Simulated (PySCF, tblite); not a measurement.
**C₃H₉GeNSi: geometry, infrared bands and NMR shifts**

Aim: predict the infrared bands and NMR shifts of C₃H₉GeNSi (`C#C[SiH2][GeH2][NH]C`).

The runs use tblite 0.8.0 and PySCF 2.14.0, with density-fitted response routines of our own; the level of theory stands in each step. All values are computed, except where a source is named. Atoms count from 0, in the outputs and in this text.

## Step 1: The molecule as given

15 atoms, charge 0, multiplicity 1; geometry from: force field or distance geometry start.

Bonds of the start (Å): C0–C1 1.21, C1–Si2 1.82, Si2–Ge3 2.33, Ge3–N4 1.86, N4–C5 1.46, C0–H6 1.06, Si2–H7 1.47, Si2–H8 1.47, Ge3–H9 1.54, Ge3–H10 1.56, N4–H11 1.05, C5–H12 1.11, C5–H13 1.11, C5–H14 1.10.

## Step 2: Optimising the geometry with GFN2-xTB

The job: settings as JSON, then the geometry in Å.

```
{"job": {"kind": "relax", "xc": "GFN2-xTB", "basis": "xTB"}, "charge": 0, "multiplicity": 1}
C      2.993300    -0.372400    -1.213800
C      2.312100    -0.244700    -0.226700
Si     1.317100    -0.070700     1.283800
Ge    -0.545200     1.238300     0.783000
N     -1.469000     0.502200    -0.658100
C     -2.087900    -0.756800    -0.263300
H      3.571500    -0.472100    -2.091400
H      2.106300     0.587100     2.339300
H      0.873300    -1.396800     1.738400
H     -0.075200     2.660200     0.434300
H     -1.481200     1.295100     2.025400
H     -0.759800     0.288200    -1.399700
H     -1.317000    -1.486500     0.076500
H     -2.806100    -0.583400     0.558400
H     -2.636800    -1.179700    -1.120300
```

Command:

```
> OMP_NUM_THREADS=1 python probes_run.py task.json out
```

This one command runs all jobs of the session in turn.

Standard output:

```text
step      E/eV     max force
  0    -476.07200    1.135
  1    -476.11318    1.717
  2    -476.12277    2.147
  3    -476.16390    0.485
  4    -476.18766    0.335
  5    -476.21542    0.698
  6    -476.23733    0.597
  7    -476.26212    0.407
  8    -476.27830    0.265
  9    -476.28766    0.252
 10    -476.29322    0.158
 11    -476.29711    0.147
 12    -476.30100    0.178
 13    -476.30455    0.189
 14    -476.30714    0.163
 15    -476.30913    0.105
 16    -476.31103    0.146
 17    -476.31303    0.149
 18    -476.31490    0.119
 19    -476.31645    0.097
 20    -476.31792    0.113
 21    -476.31950    0.124
 22    -476.32106    0.098
 23    -476.32250    0.101
 24    -476.32394    0.102
 25    -476.32551    0.117
 26    -476.32709    0.108
 27    -476.32836    0.080
 28    -476.32938    0.088
 29    -476.33054    0.107
 30    -476.33224    0.143
 31    -476.33438    0.134
 32    -476.33631    0.100
 33    -476.33757    0.076
 34    -476.33829    0.069
 35    -476.33892    0.071
 36    -476.33974    0.063
 37    -476.34072    0.086
 38    -476.34169    0.084
 39    -476.34249    0.080
 40    -476.34313    0.085
 41    -476.34373    0.052
 42    -476.34419    0.049
 43    -476.34451    0.055
 44    -476.34500    0.059
 45    -476.34559    0.069
 46    -476.34620    0.067
 47    -476.34665    0.054
 48    -476.34697    0.040
 49    -476.34734    0.062
 50    -476.34786    0.089
 51    -476.34858    0.087
 52    -476.34918    0.052
 53    -476.34954    0.052
 54    -476.34987    0.053
 55    -476.35026    0.052
 56    -476.35058    0.044
 57    -476.35082    0.033
 58    -476.35102    0.039
 59    -476.35127    0.049
 60    -476.35155    0.052
 61    -476.35179    0.047
 62    -476.35196    0.036
 63    -476.35214    0.034
 64    -476.35234    0.046
 65    -476.35263    0.040
 66    -476.35287    0.039
 67    -476.35303    0.033
 68    -476.35315    0.026
 69    -476.35326    0.024
 70    -476.35338    0.029
 71    -476.35351    0.029
 72    -476.35365    0.027
 73    -476.35374    0.028
 74    -476.35381    0.017
 75    -476.35386    0.018
 76    -476.35393    0.023
 77    -476.35403    0.029
 78    -476.35416    0.030
 79    -476.35425    0.018
 80    -476.35429    0.014
 81    -476.35431    0.015
 82    -476.35436    0.021
 83    -476.35444    0.033
 84    -476.35456    0.038
 85    -476.35470    0.027
 86    -476.35476    0.017
 87    -476.35480    0.014
 88    -476.35486    0.020
 89    -476.35495    0.029
 90    -476.35505    0.026
 91    -476.35511    0.018
 92    -476.35516    0.016
 93    -476.35521    0.018
 94    -476.35526    0.022
 95    -476.35531    0.016
 96    -476.35533    0.010
 97    -476.35534    0.010
 98    -476.35535    0.014
 99    -476.35538    0.023
100    -476.35543    0.030
101    -476.35549    0.027
102    -476.35554    0.018
103    -476.35557    0.016
104    -476.35559    0.014
105    -476.35561    0.025
106    -476.35563    0.034
107    -476.35565    0.020
108    -476.35567    0.015
109    -476.35567    0.005
```

Hardware: 1 thread of Arm Neoverse N1, shared host.

Along the way: (not every step is listed)

```tsv
step	energy from step 0 (eV)	largest force (eV/Å)
0	0.0000	1.1352
1	-0.0412	1.7169
2	-0.0508	2.1474
3	-0.0919	0.4849
4	-0.1157	0.3345
5	-0.1434	0.6981
6	-0.1653	0.5965
7	-0.1901	0.4066
8	-0.2063	0.2655
17	-0.2410	0.1490
26	-0.2551	0.1076
35	-0.2669	0.0709
44	-0.2730	0.0591
53	-0.2775	0.0517
62	-0.2800	0.0356
71	-0.2815	0.0286
80	-0.2823	0.0136
89	-0.2829	0.0289
98	-0.2833	0.0137
104	-0.2836	0.0140
105	-0.2836	0.0249
106	-0.2836	0.0342
107	-0.2837	0.0195
108	-0.2837	0.0150
109	-0.2837	0.0050
```

Close pairs (by a distance rule), those that changed most:

```tsv
bond	before (Å)	after (Å)	change (Å)
Ge3–H10	1.557	1.518	-0.038
N4–H11	1.048	1.012	-0.036
Si2–Ge3	2.331	2.364	+0.034
C1–Si2	1.817	1.851	+0.033
Ge3–N4	1.863	1.833	-0.030
Ge3–H9	1.538	1.512	-0.026
C5–H12	1.115	1.098	-0.017
C5–H13	1.105	1.090	-0.015
```

The final coordinates are the input of the step that follows.

## Step 3: Harmonic vibrations with GFN2-xTB

The job: settings as JSON, then the geometry in Å.

```
{"job": {"kind": "ir", "xc": "GFN2-xTB", "basis": "xTB"}, "charge": 0, "multiplicity": 1}
C      3.072444    -0.485676    -1.125910
C      2.443791    -0.324449    -0.112794
Si     1.417374    -0.030751     1.398774
Ge    -0.491153     1.228009     0.796114
N     -1.578831     0.534315    -0.505846
C     -2.100697    -0.810997    -0.351943
H      3.636724    -0.634685    -2.002180
H      2.256709     0.669959     2.373907
H      1.044490    -1.352209     1.924085
H     -0.246874     2.625742     0.273908
H     -1.462234     1.406382     1.949289
H     -1.232962     0.665527    -1.447875
H     -1.350412    -1.596579    -0.509472
H     -2.492406    -0.912012     0.660344
H     -2.920376    -0.974586    -1.054555
```

Standard output:

```text
mode    cm-1     km/mol
  1     -10.5      0.41
  2      58.7      0.44
  3      69.7      2.88
  4     128.1      3.90
  5     198.2      4.48
  6     204.9      2.41
  7     228.1      1.94
  8     252.1     15.57
  9     331.6     42.30
 10     350.0     20.19
 11     419.8     18.97
 12     520.0    175.08
 13     557.7     21.60
 14     617.5    116.64
 15     634.1    146.15
 16     669.5    154.33
 17     676.3    157.53
 18     685.6     43.38
 19     706.9    232.62
 20     711.6    149.18
 21     771.4    208.96
 22     838.8    205.64
 23    1050.5     27.43
 24    1095.8     33.70
 25    1117.8     16.80
 26    1333.5     18.17
 27    1422.2      2.31
 28    1492.5      4.88
 29    1504.5      2.51
 30    1844.1    503.50
 31    1930.5    588.47
 32    2190.8    351.80
 33    2197.9     27.66
 34    2233.7    297.94
 35    2875.0     72.72
 36    2969.1     65.14
 37    2994.1     30.76
 38    3348.6      0.47
 39    3387.9     10.39
```

The strongest bands and the atoms that carry them (share of the mass-weighted mode):

```tsv
cm⁻¹	km/mol	atoms
520	175.1	N4 54 %, H11 18 %, Ge3 14 %
707	232.6	H10 58 %, N4 14 %, H11 11 %
771	209.0	H8 41 %, H7 37 %
839	205.6	H10 44 %, H9 44 %
1844	503.5	H10 73 %, H9 26 %
1930	588.5	H9 73 %, H10 26 %
2191	351.8	H8 93 %
2234	297.9	H7 96 %
```

## Step 4: Nuclear shieldings: PBE0/pcSseg-1

Same as in step 3 but for these lines:

```diff
@@ -1,2 +1,2 @@
-{"job": {"kind": "ir", "xc": "GFN2-xTB", "basis": "xTB"}, "charge": 0, "multiplicity": 1}
+{"job": {"kind": "nmr", "xc": "PBE0", "basis": "pcSseg-1"}, "charge": 0, "multiplicity": 1}
 C      3.072444    -0.485676    -1.125910
```

Level: GIAO PBE0/pcSseg-1 NMR shielding, non-relativistic, gas phase.

Standard output:

```text
coarse grid: 56736 points
cycle   1  E = -2539.9702255829  dE = -2.505e-01  |g| = 9.570e-01  |ddm| = 3.612e+00
cycle   2  E = -2539.8966410631  dE =  7.358e-02  |g| = 1.075e+00  |ddm| = 1.364e+00
cycle   3  E = -2540.0571140756  dE = -1.605e-01  |g| = 1.902e-01  |ddm| = 9.344e-01
cycle   4  E = -2540.0644087456  dE = -7.295e-03  |g| = 6.212e-02  |ddm| = 1.891e-01
cycle   5  E = -2540.0650587931  dE = -6.500e-04  |g| = 1.397e-02  |ddm| = 5.936e-02
cycle   6  E = -2540.0650892571  dE = -3.046e-05  |g| = 8.920e-03  |ddm| = 1.571e-02
cycle   7  E = -2540.0651087545  dE = -1.950e-05  |g| = 1.182e-03  |ddm| = 6.704e-03
cycle   8  E = -2540.0651091117  dE = -3.572e-07  |g| = 2.870e-04  |ddm| = 1.553e-03
final grid: 117928 points
cycle   9  E = -2540.0650721477  dE = -2.387e-08  |g| = 3.767e-04  |ddm| = 1.497e-03
cycle  10  E = -2540.0650720840  dE =  6.367e-08  |g| = 6.226e-04  |ddm| = 9.040e-04
cycle  11  E = -2540.0650721827  dE = -9.863e-08  |g| = 1.444e-04  |ddm| = 5.341e-04
cycle  12  E = -2540.0650721880  dE = -5.342e-09  |g| = 9.501e-06  |ddm| = 1.137e-04
cycle  13  E = -2540.0650721880  dE = -1.410e-11  |g| = 5.541e-06  |ddm| = 1.276e-05
converged SCF energy = -2540.0650721880

GIAO shielding tensors (ppm)
atom      isotropic    diamagn.    paramagn.     s11        s22        s33       span
  0 C       80.263     259.990    -179.727     -4.901     -2.927    248.617    253.518
  1 C      103.181     260.346    -157.165      7.967     11.229    290.346    282.379
  2 Si     453.181     880.055    -426.873    432.521    451.937    475.085     42.564
  3 Ge    1462.829    2758.320   -1295.491   1295.419   1426.147   1666.919    371.500
  4 N      260.552     326.109     -65.557    223.852    251.383    306.420     82.568
  5 C      150.025     245.712     -95.687    126.782    137.379    185.913     59.131
  6 H       29.734      32.903      -3.168     24.465     24.776     39.962     15.497
  7 H       27.584      26.817       0.767     23.511     25.884     33.357      9.846
  8 H       27.170      28.047      -0.877     23.857     25.531     32.122      8.266
  9 H       26.956      29.867      -2.912     20.397     22.462     38.007     17.610
 10 H       27.085      29.699      -2.614     20.090     22.872     38.292     18.202
 11 H       32.077      35.951      -3.874     22.484     30.458     43.291     20.807
 12 H       28.715      31.552      -2.836     23.100     27.657     35.389     12.289
 13 H       29.278      30.145      -0.867     25.302     26.958     35.573     10.271
 14 H       28.653      28.420       0.233     23.452     26.027     36.479     13.027
```

Run time: 64 s. Hardware: 1 thread of Arm Neoverse N1, shared host; peak memory 0.75 GiB.

Shifts follow as δ = σ(reference) − σ, with reference shieldings (ppm) from runs at the same level and on the same kind of geometry: 1H TMS 31.72, 13C TMS 186.9, 29Si TMS 349.2, 15N NH3 267.7, 73Ge GeMe4 1331. The references are single molecules in the gas phase, so shifts against H2O, NH3, PH3, H3PO4 or CFCl3 are not on the usual liquid scales and can be off by tens of ppm. Atoms listed in one row are averaged.

```tsv
atoms	environment	σ (ppm)	δ (ppm)
C0	terminal alkyne carbon	80.3	106.7
C1	alkyne carbon	103.2	83.7
C5	methyl carbon bonded to N	150.0	36.9
H9, H10	hydrogen on a germanium bonded to N, Si	27.02	4.70
H7, H8	hydrogen on a silicon bonded to C, Ge	27.38	4.34
H12, H13, H14	hydrogen on a methyl carbon bonded to N	28.88	2.84
H6	hydrogen on a terminal alkyne carbon	29.73	1.98
H11	hydrogen on a nitrogen bonded to C, Ge	32.08	-0.36
Si2	silicon bonded to C, Ge, 2 H	453.2	-104.0
Ge3	germanium bonded to N, Si, 2 H	1463	-132
N4	nitrogen bonded to C, Ge, H	260.6	7.2
```

The run also stored atomic charges by several schemes (e):

```tsv
atoms	Mulliken	IAO	Hirshfeld	ESP fit
C0	-0.20	-0.19	-0.09	-0.36
C1	-0.18	-0.32	-0.16	-0.12
Si2	0.56	0.46	0.26	0.32
Ge3	0.18	0.48	0.28	0.25
N4	-0.72	-0.62	-0.25	-0.64
C5	-0.10	-0.30	-0.08	-0.10
```

Mayer bond orders: C0–C1 2.55, C1–Si2 0.92, Si2–Ge3 0.85, Ge3–N4 0.92, N4–C5 0.97.

Orbitals, density, ELF and potential are computed afterwards from the orbital file.

Frontier orbitals at PBE0/pcSseg-1, with the share of their density that lies nearest to each atom:

```tsv
orbital	energy (eV)	lies on
HOMO	-6.43	N4 57 %; H11, H12 about 7 % each; Si2 8 %
LUMO	-0.31	C0, C1 about 15 % each; Si2 14 %; Ge3 12 %
```

ELF in a plane through or near 4 of the atoms.

Ten even steps from '0' (0.00) to '9' (1.00):
```
0000000000000000000000000000
0000000000000000000000000000
0000000012000000000000000000
0000002899610003897100000000
0000007999930016999500000000
0000018999953326999600000000
0000003999526745898100000000
0000000141763953310000000000
0000001251653842100110000000
0000135689624511015872000000
0001356638841100146861000000
0001468866620001547575200000
0001357887520004883999810000
0000246666420016875999910000
0000134454300004632899700000
0000011111000000000132000000
0000000000000000000000000000
0000000000000000000000000000
0000000000000000000000000000
0000000000000000000000000000
```
The map spans 12.4 Å across and 9.7 Å up, centred on the molecule. Atoms in the plane (x, y in Å): Si2 (-1.4, 1.0), C5 (2.1, -0.8), H7 (-2.3, 2.2), H14 (2.9, -1.5).

On the surface of density 0.002 e/bohr³ the electrostatic potential runs from -1.31 V near N4 to 1.43 V near H6.

## Step 5: What came out

| quantity | value |
| --- | --- |
| strongest single infrared mode (GFN2-xTB) | 1930 cm⁻¹, 588 km/mol |
| zero-point energy (GFN2-xTB) | 63.8 kcal/mol |
| 13C shifts against TMS (PBE0/pcSseg-1) | 106.7, 83.7, 36.9 ppm |
| 1H shifts against TMS (PBE0/pcSseg-1, means over atoms taken as alike) | 4.70, 4.34, 2.84, 1.98, -0.36 ppm |
| 29Si shifts against TMS (PBE0/pcSseg-1) | -104.0 ppm |
| 73Ge shifts against GeMe4 (PBE0/pcSseg-1) | -132 ppm |
| 15N shifts against NH3 (PBE0/pcSseg-1) | 7.2 ppm |
| surface potential, least and greatest | -1.31 V and 1.43 V |

**Reading.** Over 109 steps the energy fell by 0.284 eV; of the close pairs, Ge3–H10 changed most, 1.557 to 1.518 Å. The lowest mode is slightly imaginary (10i cm⁻¹), a soft motion within the noise of the Hessian, so the minimum is not strictly shown. The strongest single mode, at 1930 cm⁻¹, moves mainly H9. GFN2-xTB is a fitted tight-binding method: band positions and strengths are rough. Its intensities can rank the bands wrongly. At PBE0/pcSseg-1: The largest span, 372 ppm, is at Ge3, where the paramagnetic term is -1295 ppm. At PBE0/pcSseg-1, counted by nearest atom on the grid, the HOMO lies on N4 57 %; H11, H12 about 7 % each, the LUMO on C0, C1 about 15 % each; Si2 14 %. Spin-orbit coupling is left out, which matters for shieldings and couplings at and beside the heavy atoms.
